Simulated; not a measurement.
# Ta3PbO: one candidate of a structure search

Where does this trial cell of Ta3PbO go when cell and atoms are let free?

Method: DFT PBE, scalar-relativistic, plane waves, PAW.

### Step 1. The system as given

The structure is hexagonal, space group P6/mmm (No. 191). The conventional cell has a = 4.791 Å, b = 4.791 Å, c = 4.705 Å, α = 90.00°, β = 90.00°, γ = 120.00°. Around Ta (site symmetry mmm) lie 4 Ta at 2.40 Å and 2 O at 2.40 Å. Pb (site symmetry 6/mmm) has 2 O at 2.35 Å as nearest neighbours. O (site symmetry 6/mmm) is surrounded by 2 Pb at 2.35 Å and 6 Ta at 2.40 Å.

As a file:

```cif
data_structure
_symmetry_space_group_name_H-M 'P 1'
_symmetry_Int_Tables_number 1
_cell_length_a 4.7911
_cell_length_b 4.7911
_cell_length_c 4.7049
_cell_angle_alpha 90.000
_cell_angle_beta 90.000
_cell_angle_gamma 120.000
_cell_volume 93.53
loop_
_atom_site_label
_atom_site_type_symbol
_atom_site_fract_x
_atom_site_fract_y
_atom_site_fract_z
_atom_site_occupancy
Ta1 Ta 0.50000 0.00000 0.00000 1
Ta2 Ta 0.00000 0.50000 0.00000 1
Ta3 Ta 0.50000 0.50000 0.00000 1
Pb1 Pb 0.00000 0.00000 0.50000 1
O1 O 0.00000 0.00000 0.00000 1
```

The cell is invented: random cell by space group and Wyckoff sites (P6/mmm, No. 191). The dimensions are guesses.

### Step 2. The guess as it stands, on a coarse mesh

The input, input.yaml:

```yaml
crystal:
  lattice:
    - [4.79110022, 0.0, 0.0]
    - [-2.39555011, 4.1492145, 0.0]
    - [0.0, 0.0, 4.70487593]
  atoms:
    - { symbol: Ta, position: [0.5, 0.0, 0.0] }
    - { symbol: Ta, position: [0.0, 0.5, 0.0] }
    - { symbol: Ta, position: [0.5, 0.5, 0.0] }
    - { symbol: Pb, position: [0.0, 0.0, 0.5] }
    - { symbol: O, position: [0.0, 0.0, 0.0] }
basis:
  ecutwfc: 420
kpoints:
  mp_grid: { grid: [6, 6, 4] }
hamiltonian:
  xc: pbe
scf:
  occupations: { method: gaussian, width: 0.1 }
  lower_state_search: "off"
output:
  forces: true
  stress: true
  eigenvalues: true
```

Run with:

```sh
$ dft run input.yaml --threads 1 --pin off --max-ram 2560MiB --backend cpu --events-out ev --progress --plain --runs-dir out
```

The log of the run, shortened:

```text
Warning: RAYON_NUM_THREADS=1 ignored (pool sized by the plan → 1); use --threads N
[...]
Pseudopotentials: kind: paw
Pseudopotential: Ta, paw, valence charge 13, recommended cutoff 420 eV (normal), Ta.paw
Pseudopotential: Pb, paw, valence charge 14, recommended cutoff 420 eV (normal), Pb.paw
Pseudopotential: O, paw, valence charge 6, recommended cutoff 420 eV (normal), O.paw
Functional definition: PBE
[...]
Crystal: 5 atoms, lattice volume = 93.530 Å³
Basis set: ecut = 420 eV, 1803 PW (Γ), exchange–correlation on 72×72×64 points (8 copies of the dense FFT grid, shifted against one another)
Bands: 36, of which v1, the nominal top of the filled ones, is band 30 counted from 1 (29 counted from 0)
Symmetry: 24 space group operations
[...]
SCF converged after 8 iterations
Free energy (F): -42260.785234 eV
[...]
E sigma→0 (E₀):  -42260.767537 eV
Entropy (-TS):   -0.035394 eV (-7.079 meV/atom)
Fermi energy:    15.323526 eV
[...]
--- Forces (eV/Å), atoms counted from 1 ---
  atom   1  Ta    -0.00000000    -0.00000000     0.00000000
  atom   2  Ta     0.00000000     0.00000000     0.00000000
  atom   3  Ta     0.00000000     0.00000000     0.00000000
  atom   4  Pb     0.00000000    -0.00000000     0.00000000
  atom   5  O      0.00000000    -0.00000000     0.00000000
[...]
--- Stress (GPa, compression-positive) ---
       38.127628       0.000000       0.000000
        0.000000      38.127628       0.000000
        0.000000       0.000000      17.662281
  P = ⅓ Tr σ = 31.3058 GPa (313.058 kbar)
--- Band table (eV; the first three rows and the last of 21) ---
[...]
```

Wall time 4.6 s (1 thread of Intel Xeon Platinum 8259CL at 2.50GHz (Skylake/Cascade Lake), shared host); peak memory 0.45 GiB.

From the probe: pressure 31.3 GPa, largest force 0.00 eV/Å, gap on this mesh none (metal). A cheap, loose relaxation comes first.

### Step 3. Spin check on a coarse mesh

Edit input.yaml of step 2 so:

```diff
@@ -6,5 +6,5 @@
   atoms:
-    - { symbol: Ta, position: [0.5, 0.0, 0.0] }
-    - { symbol: Ta, position: [0.0, 0.5, 0.0] }
-    - { symbol: Ta, position: [0.5, 0.5, 0.0] }
+    - { symbol: Ta, position: [0.5, 0.0, 0.0], spin: 1.0 }
+    - { symbol: Ta, position: [0.0, 0.5, 0.0], spin: 1.0 }
+    - { symbol: Ta, position: [0.5, 0.5, 0.0], spin: 1.0 }
     - { symbol: Pb, position: [0.0, 0.0, 0.5] }
@@ -24 +24,4 @@
   eigenvalues: true
+  populations: true
+magnetization:
+  spin_polarized: true
```

Run with:

```sh
$ dft run input.yaml --threads 1 --pin off --max-ram 2560MiB --backend cpu --events-out ev --progress --plain --runs-dir out
```

The log of the run, shortened:

```text
[...]
SCF converged after 20 iterations
Magnetization: -0.0011 μB (29.4994 up, 29.5006 down)
Absolute magnetization: 0.0011 μB (∫|ρ↑−ρ↓|, with the PAW one-centre terms)
Spin contamination: 0.0000 ħ² per cell (⟨S²⟩ above its minimum at these occupations)
[...]
        0.000000      38.127634       0.000000
        0.000000       0.000000      17.662344
  P = ⅓ Tr σ = 31.3059 GPa (313.059 kbar)
--- Band table (eV; the first three rows and the last of 42) ---
[...]
--- Löwdin populations: 5 sites ---
  site symbol       q [e]    m [muB]
     0     Ta     12.7649    -0.0003
     1     Ta     12.7649    -0.0003
     2     Ta     12.7649    -0.0003
     3     Pb     13.8590    -0.0000
     4      O      6.6158    -0.0002
  spilling = 0.003907 (of n_electrons = 59.000000)
```

Wall time 23 s (1 thread of Intel Xeon Platinum 8259CL at 2.50GHz (Skylake/Cascade Lake), shared host); peak memory 0.49 GiB.

Per atom:

```tsv
atom	Löwdin electrons
Ta1	12.76
Ta2	12.76
Ta3	12.76
Pb4	13.86
O5	6.62
```

The Löwdin counts miss 0.23 of the 59 electrons, which the atomic orbitals do not span, so they are no charges.

The same cell is solved with trial moments on Ta. The largest site moment that stays is 0.00 μB and the cell's total 0.00 μB. The workflow keeps spin only above 0.25 μB on a site, so the next run goes without spin.

[end of part 1 of 3]
